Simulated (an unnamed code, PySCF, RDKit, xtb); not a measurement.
# CH5FOSi: a search for the lowest isomer, part 2 of 2

Given the formula CH5FOSi and nothing else, which arrangement of the atoms is the most stable in the gas at 400 K, and what are its properties?

xtb, the unnamed code and PySCF; isolated molecules. Earlier steps stand in the parts before.

## 11. Putting it together

Energies in kcal/mol from c055a; G adds the thermal terms to the CCSD(T)/def2-TZVP energy. The columns left of the relaxed level are at the tight-binding geometries.

| label | SMILES | spin | GFN2-xTB | HF/STO-3G | r2SCAN-D4/def2-SVP | PBE0-D3(BJ)/def2-SVP | HF/def2-TZVP | MP2/def2-TZVP | CCSD(T)/def2-TZVP | G | share at equilibrium | T1 |
| --- | --- | --- | --- | --- | --- | --- | --- | --- | --- | --- | --- | --- |
| c055a | C[Si@H](O)F | singlet | 0.0 | 0.0 | 0.0 | 0.0 | 0.0 | 0.0 | 0.0 | 0.0 | 100.0 % | 0.011 |
| c698a | CO[SiH2]F | singlet | -2.3 | 14.0 | 24.0 | 23.0 | 21.2 | 25.6 | 24.1 | 23.7 | < 0.1 % | 0.012 |

Lowest found: c055a, `C[Si@H](O)F`, a singlet of point group C1. Bond lengths: C1–Si4 1.857 Å, F2–Si4 1.628 Å, O3–Si4 1.652 Å, C1–H5 1.101 Å, C1–H6 1.102 Å, C1–H7 1.101 Å, Si4–H8 1.481 Å, O3–H9 0.961 Å. Some angles: C1–Si4–F2 106.8°, C1–Si4–O3 113.0°, F2–Si4–O3 109.3°, C1–Si4–H8 113.9°, F2–Si4–H8 107.9°, O3–Si4–H8 105.8°, Si4–C1–H5 110.9°, Si4–C1–H6 111.2°, Si4–C1–H7 110.6°, Si4–O3–H9 117.7°.

```xyz
9

C    -0.5214   -1.2387   -0.8993
F    -0.6249   -1.4935    1.8888
O    -1.8900    0.6396    0.8833
Si   -1.5194   -0.9523    0.6408
H    -1.0656   -0.8909   -1.7909
H     0.4418   -0.7060   -0.8541
H    -0.3034   -2.3105   -1.0263
H    -2.8127   -1.6737    0.6608
H    -1.1692    1.2752    0.8565
```

## 12. Density, orbitals and dipole (PBE0/def2-TZVPD)

input.yaml

```yaml
crystal:
  periodic: [false, false, false]
  atoms:
    - {symbol: C, position_ang: [-0.521437, -1.238655, -0.899300]}
    - {symbol: F, position_ang: [-0.624899, -1.493535, 1.888836]}
    - {symbol: O, position_ang: [-1.889980, 0.639646, 0.883263]}
    - {symbol: Si, position_ang: [-1.519432, -0.952316, 0.640837]}
    - {symbol: H, position_ang: [-1.065554, -0.890866, -1.790867]}
    - {symbol: H, position_ang: [0.441809, -0.705972, -0.854070]}
    - {symbol: H, position_ang: [-0.303447, -2.310463, -1.026281]}
    - {symbol: H, position_ang: [-2.812728, -1.673683, 0.660842]}
    - {symbol: H, position_ang: [-1.169165, 1.275243, 0.856478]}
basis:
  gaussian:
    orbitals: def2-TZVPD
total_charge: 0
hamiltonian:
  xc: {name: PBE0}
output: {forces: true, orbitals: {seedname: orbitals}}
```

Run with:

```sh
$ dft run input.yaml --threads 2 --pin off --max-ram 4350MiB --events-out events.jsonl --progress --plain --runs-dir runs
```

The log of the run (excerpt; [...] marks lines left out):

```text
Warning: RAYON_NUM_THREADS=2 ignored (pool sized by the plan → 2); use --threads N
Functional definition: PBE0
  name "PBE0"
[...]
1106 factors; their error is unknown
[...]
mean field -13757.04743026 eV, -505.5621682005 hartree, gradient 9.3e-6 eV, S^2 0.000000; 0 other end points of the search recorded, 0 dependent functions left out
[...]
reference -13757.04747330 eV, -505.5621697820 hartree; 21, 21 occupied and 184, 184 virtual orbitals, 1106 factors
Total energy: -13757.04747330 eV, -505.5621697820 hartree
Atom 0 at    -0.521437    -1.238655    -0.899300 Å, force     0.090265    -0.036679    -0.122201 eV/Å
Atom 1 at    -0.624899    -1.493535     1.888836 Å, force    -0.462779     0.249680    -0.594025 eV/Å
Atom 2 at    -1.889980     0.639646     0.883263 Å, force     0.207820    -0.434463    -0.068525 eV/Å
Atom 3 at    -1.519432    -0.952316     0.640837 Å, force     0.362560     0.184301     0.486898 eV/Å
Atom 4 at    -1.065554    -0.890866    -1.790867 Å, force     0.124900    -0.083379     0.226849 eV/Å
Atom 5 at     0.441809    -0.705972    -0.854070 Å, force    -0.238472    -0.122859    -0.006889 eV/Å
Atom 6 at    -0.303447    -2.310463    -1.026281 Å, force    -0.060008     0.259056     0.036521 eV/Å
Atom 7 at    -2.812728    -1.673683     0.660842 Å, force     0.086449     0.061818     0.034033 eV/Å
Atom 8 at    -1.169165     1.275243     0.856478 Å, force    -0.110736    -0.077474     0.007337 eV/Å
Dipole moment:     0.189252     0.129281    -0.395190 e Å
```

Wall time 1.9 s (2 threads of AMD EPYC 9B45 (Zen 5), shared host).

## 13. Frequencies after a tight-binding relaxation (GFN2-xTB)

start.xyz

```xyz
9
c055a
C     -0.521437    -1.238655    -0.899300
F     -0.624899    -1.493535     1.888836
O     -1.889980     0.639646     0.883263
Si    -1.519432    -0.952316     0.640837
H     -1.065554    -0.890866    -1.790867
H      0.441809    -0.705972    -0.854070
H     -0.303447    -2.310463    -1.026281
H     -2.812728    -1.673683     0.660842
H     -1.169165     1.275243     0.856478
```

Run with:

```sh
$ xtb start.xyz --gfn 2 --ohess tight
```

The log of the run (excerpt; [...] marks lines left out):

```text
* xtb version 6.7.1
[...]
          :  # basis functions                  27          :
[...]
          :  # electrons                        26          :
[...]
          :  Hamiltonian                  GFN2-xTB          :
[...]
          :  net charge                          0          :
          :  unpaired electrons                  0          :
[...]
   *** convergence criteria satisfied after 12 iterations ***
[...]
   *** GEOMETRY OPTIMIZATION CONVERGED AFTER 13 ITERATIONS ***
[...]
   *** convergence criteria satisfied after 3 iterations ***
[...]
         ::                     SUMMARY                     ::
         :::::::::::::::::::::::::::::::::::::::::::::::::::::
         :: total energy             -15.327478534276 Eh    ::
         :: gradient norm              0.000228076682 Eh/a0 ::
         :: HOMO-LUMO gap              7.130949017230 eV    ::
         ::.................................................::
         :: SCC energy               -15.445843119336 Eh    ::
         :: -> isotropic ES            0.053223338704 Eh    ::
         :: -> anisotropic ES          0.001762461739 Eh    ::
         :: -> anisotropic XC          0.001718387724 Eh    ::
         :: -> dispersion             -0.003960085211 Eh    ::
         :: repulsion energy           0.118364585060 Eh    ::
         :: add. restraining           0.000000000000 Eh    ::
         :: total charge               0.000000000000 e     ::
         :::::::::::::::::::::::::::::::::::::::::::::::::::::
[...]
        13        2.0000           -0.4118062             -11.2058 (HOMO)
        14                         -0.1497486              -4.0749 (LUMO)
[...]
molecular dipole:
                 x           y           z       tot (Debye)
 q only:       -0.011       0.322      -0.433
   full:        0.220       0.396      -0.635       1.983
molecular quadrupole (traceless):
[...]
          | TOTAL ENERGY              -15.327478534276 Eh   |
          | TOTAL ENTHALPY            -15.259236983888 Eh   |
          | TOTAL FREE ENERGY         -15.296177123659 Eh   |
          | GRADIENT NORM               0.000228110646 Eh/α |
[...]
```

## 14. Electronic excitations (TD-CAM-B3LYP/def2-SVPD)

An in-house driver calls PySCF's response routines at TD-CAM-B3LYP/def2-SVPD; it has no typed input.

The log of the run:

```text
coarse grid: 7984 points
cycle   1  E = -505.2993006218  dE =  1.998e-01  |g| = 8.011e-01  |ddm| = 3.376e+00
cycle   2  E = -505.2347030202  dE =  6.460e-02  |g| = 1.036e+00  |ddm| = 1.561e+00
cycle   3  E = -505.4191251252  dE = -1.844e-01  |g| = 6.059e-02  |ddm| = 7.813e-01
cycle   4  E = -505.4198258050  dE = -7.007e-04  |g| = 2.544e-02  |ddm| = 9.652e-02
cycle   5  E = -505.4199762389  dE = -1.504e-04  |g| = 6.066e-03  |ddm| = 2.854e-02
cycle   6  E = -505.4199820898  dE = -5.851e-06  |g| = 2.680e-03  |ddm| = 8.598e-03
final grid: 72808 points
cycle   7  E = -505.4923901101  dE = -1.264e-05  |g| = 2.754e-03  |ddm| = 2.558e-02
cycle   8  E = -505.4923893624  dE =  7.476e-07  |g| = 3.547e-03  |ddm| = 5.460e-03
cycle   9  E = -505.4923915103  dE = -2.148e-06  |g| = 1.963e-04  |ddm| = 2.508e-03
cycle  10  E = -505.4923915177  dE = -7.368e-09  |g| = 1.020e-04  |ddm| = 3.156e-04
cycle  11  E = -505.4923915204  dE = -2.684e-09  |g| = 1.220e-05  |ddm| = 1.259e-04
cycle  12  E = -505.4923915204  dE = -4.684e-11  |g| = 4.483e-06  |ddm| = 2.387e-05
converged SCF energy = -505.4923915204

Static polarisability (au): isotropic 41.900, principal 38.948 41.541 45.210

Singlet excitations
state   eV       nm        f      main configurations
  1   8.0460    154.1   0.03715   H->L 0.77, H-1->L 0.13
  2   8.6301    143.7   0.01929   H-1->L 0.65, H->L 0.14
  3   8.8329    140.4   0.00326   H->L+2 0.58, H->L+1 0.20, H->L+3 0.10
  4   8.9136    139.1   0.08496   H->L+1 0.63, H->L+2 0.22
  5   9.5049    130.4   0.08405   H-2->L 0.59, H->L+3 0.12
  6   9.7580    127.1   0.14020   H->L+3 0.70, H->L+2 0.09
  7  10.0516    123.3   0.02508   H-1->L+2 0.54, H-1->L+1 0.11
  8  10.2037    121.5   0.01640   H-1->L+1 0.36, H->L+4 0.17, H-1->L+2 0.16

Triplet excitations (Tamm-Dancoff, eV): 7.7126 8.2808 8.4107
```

The roots found:

| excited state | energy (eV) | strength |
| --- | --- | --- |
| 1 | 8.046 | 0.0372 |
| 2 | 8.630 | 0.0193 |
| 3 | 8.833 | 0.0033 |
| 4 | 8.914 | 0.0850 |
| 5 | 9.505 | 0.0840 |
| 6 | 9.758 | 0.1402 |
| 7 | 10.052 | 0.0251 |
| 8 | 10.204 | 0.0164 |

## 15. NMR shieldings (GIAO PBE0/pcSseg-1)

An in-house driver calls PySCF's response routines at GIAO PBE0/pcSseg-1; it has no typed input.

The log of the run:

```text
coarse grid: 7984 points
cycle   1  E = -505.2485630212  dE =  2.251e-01  |g| = 8.606e-01  |ddm| = 2.558e+00
cycle   2  E = -505.1175015854  dE =  1.311e-01  |g| = 1.240e+00  |ddm| = 1.346e+00
cycle   3  E = -505.3760172038  dE = -2.585e-01  |g| = 8.753e-02  |ddm| = 8.519e-01
cycle   4  E = -505.3775100621  dE = -1.493e-03  |g| = 3.353e-02  |ddm| = 8.100e-02
cycle   5  E = -505.3777524785  dE = -2.424e-04  |g| = 6.599e-03  |ddm| = 2.511e-02
cycle   6  E = -505.3777577369  dE = -5.258e-06  |g| = 3.198e-03  |ddm| = 5.557e-03
cycle   7  E = -505.3777594663  dE = -1.729e-06  |g| = 2.483e-04  |ddm| = 1.983e-03
final grid: 72808 points
cycle   8  E = -505.4154879913  dE = -1.381e-05  |g| = 6.579e-03  |ddm| = 1.144e-02
cycle   9  E = -505.4154797955  dE =  8.196e-06  |g| = 9.245e-03  |ddm| = 9.845e-03
cycle  10  E = -505.4154967454  dE = -1.695e-05  |g| = 7.260e-04  |ddm| = 5.879e-03
cycle  11  E = -505.4154968438  dE = -9.841e-08  |g| = 1.263e-04  |ddm| = 5.074e-04
cycle  12  E = -505.4154968472  dE = -3.458e-09  |g| = 3.610e-05  |ddm| = 1.093e-04
cycle  13  E = -505.4154968474  dE = -1.428e-10  |g| = 1.681e-05  |ddm| = 2.801e-05
converged SCF energy = -505.4154968474

GIAO shielding tensors (ppm)
atom      isotropic    diamagn.    paramagn.     s11        s22        s33       span
  0 C      184.316     257.814     -73.498    177.029    182.435    193.482     16.454
  1 F      322.587     471.325    -148.738    251.596    341.512    374.652    123.056
  2 O      270.262     390.137    -119.875    226.320    288.137    296.329     70.009
  3 Si     354.286     877.779    -523.493    329.621    346.566    386.672     57.051
  4 H       31.150      30.820       0.331     27.186     28.425     37.840     10.654
  5 H       31.092      34.170      -3.077     27.348     28.619     37.309      9.961
  6 H       30.965      29.622       1.343     26.960     28.139     37.795     10.835
  7 H       26.509      26.919      -0.411     23.450     23.755     32.321      8.871
  8 H       29.379      33.369      -3.990     22.611     24.475     41.050     18.439
```

Isotropic shieldings, averaged over atoms that the bond graph makes equivalent (absolute, not shifts):

| atoms | shielding (ppm) |
| --- | --- |
| C1 | 184.3 |
| F2 | 322.6 |
| O3 | 270.3 |
| Si4 | 354.3 |
| H5, H6, H7 | 31.07 |
| H8 | 26.51 |
| H9 | 29.38 |

## 16. The cation at the same geometry (PBE0/def2-TZVPD)

input.yaml

```yaml
crystal:
  periodic: [false, false, false]
  atoms:
    - symbol: C
      position_ang: [-0.521437, -1.238655, -0.899300]
    - symbol: F
      position_ang: [-0.624899, -1.493535, 1.888836]
    - symbol: O
      position_ang: [-1.889980, 0.639646, 0.883263]
    - symbol: Si
      position_ang: [-1.519432, -0.952316, 0.640837]
    - symbol: H
      position_ang: [-1.065554, -0.890866, -1.790867]
    - symbol: H
      position_ang: [0.441809, -0.705972, -0.854070]
    - symbol: H
      position_ang: [-0.303447, -2.310463, -1.026281]
    - symbol: H
      position_ang: [-2.812728, -1.673683, 0.660842]
    - symbol: H
      position_ang: [-1.169165, 1.275243, 0.856478]
basis:
  gaussian:
    orbitals: def2-TZVPD
total_charge: 1
magnetization:
  spin_polarized: true
  initial_magnetization: 1
hamiltonian:
  xc: {name: PBE0}
```

Run with:

```sh
$ dft run input.yaml --threads 2 --pin off --max-ram 4350MiB --events-out events.jsonl --progress --plain --runs-dir runs
```

The log of the run:

```text
Warning: RAYON_NUM_THREADS=2 ignored (pool sized by the plan → 2); use --threads N
Functional definition: PBE0
  name "PBE0"
  parameter a = 0.25
  parameter kappa = 0.804
  parameter beta = 0.06672455060314922
  exchange = (1 - a)*pbe_x(kappa = kappa, mu = beta*pi^2/3) + a*exact_x
  correlation = pbe_c(beta = beta)
1106 factors; their error is unknown
mean field evaluation 1: about -13727.0983 eV, gradient 7.3e1 eV
mean field evaluation 2: about -13689.3933 eV, gradient 1.2e2 eV
mean field evaluation 4: about -13745.1404 eV, gradient 1.2e1 eV
mean field evaluation 8: about -13745.8188 eV, gradient 3.6e-1 eV
mean field evaluation 16: about -13745.8278 eV, gradient 2.3e-3 eV
mean field -13745.82782183 eV, -505.1498551956 hartree, gradient 2.4e-5 eV, S^2 0.758462; 2 other end points of the search recorded, 0 dependent functions left out
reference -13745.82786106 eV, -505.1498566370 hartree; 21, 20 occupied and 184, 185 virtual orbitals, 1106 factors
Total energy: -13745.82786106 eV, -505.1498566370 hartree
```

Wall time 3.3 s (2 threads of AMD EPYC 9B45 (Zen 5), shared host); peak memory 0.56 GiB.

Difference from the parent: 11.22 eV.

## 17. The anion at the same geometry (PBE0/def2-TZVPD)

input.yaml

```yaml
crystal:
  periodic: [false, false, false]
  atoms:
    - {symbol: C, position_ang: [-0.521437, -1.238655, -0.899300]}
    - {symbol: F, position_ang: [-0.624899, -1.493535, 1.888836]}
    - {symbol: O, position_ang: [-1.889980, 0.639646, 0.883263]}
    - {symbol: Si, position_ang: [-1.519432, -0.952316, 0.640837]}
    - {symbol: H, position_ang: [-1.065554, -0.890866, -1.790867]}
    - {symbol: H, position_ang: [0.441809, -0.705972, -0.854070]}
    - {symbol: H, position_ang: [-0.303447, -2.310463, -1.026281]}
    - {symbol: H, position_ang: [-2.812728, -1.673683, 0.660842]}
    - {symbol: H, position_ang: [-1.169165, 1.275243, 0.856478]}
basis:
  gaussian:
    orbitals: def2-TZVPD
total_charge: -1
magnetization:
  spin_polarized: true
  initial_magnetization: 1
hamiltonian:
  xc: pbe0
scf:
  lower_state_search: "off"
```

Run with:

```sh
$ dft run input.yaml --threads 2 --pin off --max-ram 4350MiB --events-out events.jsonl --progress --plain --runs-dir runs
```

The log of the run (excerpt; [...] marks lines left out):

```text
Warning: RAYON_NUM_THREADS=2 ignored (pool sized by the plan → 2); use --threads N
Functional definition: PBE0
  name "PBE0"
[...]
1106 factors; their error is unknown
[...]
mean field -13756.13653401 eV, -505.5286933806 hartree, gradient 5.5e-6 eV, S^2 0.750181; 0 other end points of the search recorded, 0 dependent functions left out
reference -13756.13656850 eV, -505.5286946481 hartree; 22, 21 occupied and 183, 184 virtual orbitals, 1106 factors
Total energy: -13756.13656850 eV, -505.5286946481 hartree
Checks for a lower state left out: stability, starts, cluster_reference, orbital_swaps, neighbouring_geometries, increment
```

Wall time 2.1 s (2 threads of AMD EPYC 9B45 (Zen 5), shared host); peak memory 0.52 GiB.

Parent less the species with the added electron: -0.91 eV. The extra electron isn't bound at this geometry, so the number measures the basis, not the molecule.

## 18. The triplet at the same geometry (PBE0/def2-TZVPD)

Edit input.yaml of step 17 so:

```diff
@@ -15,9 +15,6 @@
     orbitals: def2-TZVPD
-total_charge: -1
 magnetization:
   spin_polarized: true
-  initial_magnetization: 1
+  initial_magnetization: 2
 hamiltonian:
-  xc: pbe0
-scf:
-  lower_state_search: "off"
+  xc: {name: PBE0}
```

Run with:

```sh
$ dft run input.yaml --threads 2 --pin off --max-ram 4350MiB --events-out events.jsonl --progress --plain --runs-dir runs
```

The log of the run:

```text
Warning: RAYON_NUM_THREADS=2 ignored (pool sized by the plan → 2); use --threads N
Functional definition: PBE0
  name "PBE0"
  parameter a = 0.25
  parameter kappa = 0.804
  parameter beta = 0.06672455060314922
  exchange = (1 - a)*pbe_x(kappa = kappa, mu = beta*pi^2/3) + a*exact_x
  correlation = pbe_c(beta = beta)
1106 factors; their error is unknown
mean field evaluation 1: about -13738.2441 eV, gradient 5.2e1 eV
mean field evaluation 2: about -13703.1271 eV, gradient 1.0e2 eV
mean field evaluation 4: about -13748.0265 eV, gradient 1.9e1 eV
mean field evaluation 8: about -13749.5518 eV, gradient 8.6e-1 eV
mean field evaluation 16: about -13749.5699 eV, gradient 4.5e-2 eV
mean field evaluation 32: about -13749.1004 eV, gradient 4.9e0 eV
mean field -13749.56990687 eV, -505.2873742844 hartree, gradient 3.7e-5 eV, S^2 2.008656; 6 other end points of the search recorded, 0 dependent functions left out
reference -13749.56996056 eV, -505.2873762575 hartree; 22, 20 occupied and 183, 185 virtual orbitals, 1106 factors
Total energy: -13749.56996056 eV, -505.2873762575 hartree
```

Run time: 5.4 s. Hardware: 2 threads of AMD EPYC 9B45 (Zen 5), shared host; peak memory 0.56 GiB.

It lies 7.48 eV above the singlet.

## 19. Stability of the closed-shell solution (PBE0/def2-SVP)

calc.py

```python
from pyscf import gto, dft

molecule = gto.Mole()
molecule.atom = [
    ('C', (-0.521437, -1.238655, -0.899300)),
    ('F', (-0.624899, -1.493535, 1.888836)),
    ('O', (-1.889980, 0.639646, 0.883263)),
    ('Si', (-1.519432, -0.952316, 0.640837)),
    ('H', (-1.065554, -0.890866, -1.790867)),
    ('H', (0.441809, -0.705972, -0.854070)),
    ('H', (-0.303447, -2.310463, -1.026281)),
    ('H', (-2.812728, -1.673683, 0.660842)),
    ('H', (-1.169165, 1.275243, 0.856478)),
]
molecule.spin = 0
molecule.basis = 'def2-svp'
molecule.max_memory = 3100
molecule.verbose = 3
molecule.charge = 0
molecule.build()

myscf = dft.RKS(molecule)
myscf.xc = 'pbe0'
myscf = myscf.density_fit(auxbasis='def2-universal-jkfit')
myscf.max_cycle = 100
myscf.grids.level = 3
myscf.kernel()
if not myscf.converged:
    myscf = myscf.newton().run(myscf.mo_coeff, myscf.mo_occ)

etot = myscf.e_tot
print('E(%s) = %.9f' % ('PBE0', etot))
mo_i, mo_e, stable_i, stable_e = myscf.stability(internal=True, external=True, return_status=True)
print('stable: internal', stable_i, 'external', stable_e)
```

Run with:

```sh
$ OMP_NUM_THREADS=2 python calc.py
```

The log of the run:

```text
converged SCF energy = -505.183358371104
E(PBE0) = -505.183358371
<class 'pyscf.df.df_jk.DFRKS'> wavefunction is stable in the internal stability analysis
<class 'pyscf.df.df_jk.DFRKS'> wavefunction is stable in the real -> complex stability analysis
<class 'pyscf.df.df_jk.DFRKS'> wavefunction is stable in the RHF/RKS -> UHF/UKS stability analysis
stable: internal True external True
```

## 20. Outcome

The summary covers parts 1 to 2.

```
                                                       quantity                                                                    value
                                         lowest structure found                                                 C[Si@H](O)F, singlet, C1
                                                  next finalist                            CO[SiH2]F, singlet, 23.7 kcal/mol higher in G
                      share at equilibrium, among the finalists                                                                  100.0 %
                                                         funnel  20 starts, 20 minima at GFN2-xTB, 8 screening runs, 3 relaxed, 2 ranked
harmonic wavenumbers, lowest and highest (PBE0-D3(BJ)/def2-SVP)                                                        151 and 3938 cm⁻¹
                            rotational constants, same geometry                                               0.216, 0.1982, 0.1212 cm⁻¹
                                dipole moment (PBE0/def2-TZVPD)                                                                   2.19 D
                                  HOMO energy (PBE0/def2-TZVPD)                                                                 -8.99 eV
                                  LUMO energy (PBE0/def2-TZVPD)                                                                 -0.07 eV
                                HOMO–LUMO gap (PBE0/def2-TZVPD)                                                                  8.91 eV
                     lowest excitation (TD-CAM-B3LYP/def2-SVPD)                                                      8.05 eV (f = 0.037)
                   strongest of the states computed, same level                                                      9.76 eV (f = 0.140)
            lowest triplet excitation, same level, Tamm-Dancoff                                                                  7.71 eV
                                     vertical ionisation energy                                                                 11.22 eV
                                     vertical electron affinity                       -0.91 eV (unbound: the value depends on the basis)
                                  vertical triplet less singlet                                                                 +7.48 eV
```

What this shows: The lowest structure found is `C[Si@H](O)F`. The margin of 23.7 kcal/mol over the next finalist is beyond the usual error of the last level; it says nothing of structures that weren't ranked. HF/STO-3G, r2SCAN-D4/def2-SVP, PBE0-D3(BJ)/def2-SVP, HF/def2-TZVP and MP2/def2-TZVP already put its bonding pattern lowest among the structures in one piece; GFN2-xTB favours the singlet CO[SiH2]F (c698b, not a finalist). The search is not exhaustive (a finite list of starts, one conformer a finalist), so a lower isomer can't be ruled out. Patterns outside the rules of the enumeration were met only by chance. The lowest isomer need not be the one that is made and kept in a bottle, which depends on barriers.
